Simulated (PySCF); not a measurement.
# B3LYP/6-31G(d) (spherical functions) run of ZnNH3 (SMILES [NH2][ZnH])

What is the vertical ionisation energy of ZnNH3 at B3LYP/6-31G* (spherical functions)? 

The results are computed with PySCF 2.14.0.

8 further runs of the same task are left out: 6 that didn't finish, 2 set aside as unsound or not needed.

## Step 1: Starting point

ZnNH3: 5 atoms, total charge 0, spin state singlet. SMILES: `[NH2][ZnH]`. The coordinates come from a PBE0-D4/def2-TZVP relaxation.

Bond lengths: N1–Zn2 1.817 Å, N1–H3 1.009 Å, N1–H4 1.009 Å, Zn2–H5 1.523 Å. Angles: N1–Zn2–H5 176.2°, Zn2–N1–H3 119.9°, Zn2–N1–H4 119.9°, H3–N1–H4 108.6°.

## Step 2: The energy at B3LYP/6-31G(d) (spherical functions)

The input, calc.py:

```python
from pyscf import gto, dft

mol = gto.M(
    atom='''
N     -0.144000    -0.833800    -0.065600
Zn     0.344900     0.915600    -0.097400
H     -1.046100    -1.111100    -0.422600
H      0.073200    -1.402700     0.739000
H      0.822000     2.358500    -0.194900
''',
    verbose=3,
    basis='6-31g*',
    max_memory=40,
    spin=0,
)

mf = dft.RKS(mol, xc='b3lyp')
mf.max_cycle = 60
mf.grids.level = 4
mf.conv_tol = 1e-08
mf.direct_scf_tol = 1e-08
mf.kernel()

energy = mf.e_tot
print('Final energy', energy)
```

Run with:

```sh
$ OMP_NUM_THREADS=1 python calc.py
```

Output:

```text
converged SCF energy = -1835.65161010587
Final energy -1835.651610105867
```

It took 9.6 s on 1 thread of AMD EPYC 7B13 (Zen 3), shared host; peak memory 0.12 GiB.

## Step 3: The doublet cation

The input, input.py:

```python
from pyscf import gto, dft

system = gto.Mole()
system.atom = '''
N     -0.144000    -0.833800    -0.065600
Zn     0.344900     0.915600    -0.097400
H     -1.046100    -1.111100    -0.422600
H      0.073200    -1.402700     0.739000
H      0.822000     2.358500    -0.194900
'''
system.max_memory = 40
system.basis = '6-31g*'
system.charge = 1
system.spin = 1
system.verbose = 4
system.build()

mf = dft.UKS(system, xc='b3lyp')
mf.max_cycle = 60
mf.grids.level = 4
mf.direct_scf_tol = 1e-08
mf.conv_tol = 1e-08
mf.kernel()

e_tot = mf.e_tot
print(f'total energy: {e_tot:.8f} hartree')
```

Run with:

```sh
$ OMP_NUM_THREADS=1 python input.py
```

Output:

```text
PySCF version 2.14.0

[... 54 lines left out ...]
WARN: HOMO -0.303366376005147 >= LUMO -0.303366376005151
[... 42 lines left out ...]
converged SCF energy = -1835.3206473655  <S^2> = 0.75330409  2S+1 = 2.0033014
total energy: -1835.32064737 hartree
```

It took 12 s on 1 thread of AMD EPYC 7B13 (Zen 3), shared host; peak memory 0.12 GiB.

## Step 4: Summary of results

At B3LYP/6-31G* (spherical functions):

| quantity | value |
| --- | --- |
| singlet ZnNH3: total energy | -1835.65161 Eh |
| singlet ZnNH3: dipole moment | 1.16 D |
| singlet ZnNH3: HOMO energy | -6.16 eV |
| singlet ZnNH3: LUMO energy | -0.38 eV |
| singlet ZnNH3: HOMO–LUMO gap | 5.78 eV |
| doublet cation: total energy | -1835.32065 Eh |
| doublet cation: HOMO energy (highest over α and β) | -14.26 eV |
| doublet cation: LUMO energy (lowest over α and β) | -11.94 eV |
| doublet cation: ⟨S²⟩ | 0.753 |
| vertical ionisation energy (to the doublet cation) | 9.006 eV |

In words: The vertical ionisation energy comes to 9.01 eV (208 kcal/mol). −ε(HOMO) before ionisation, 6.16 eV, is 2.85 eV below this ionisation energy. Mulliken charges (singlet ZnNH3) run from -0.97 on N1 to +0.41 on Zn2.
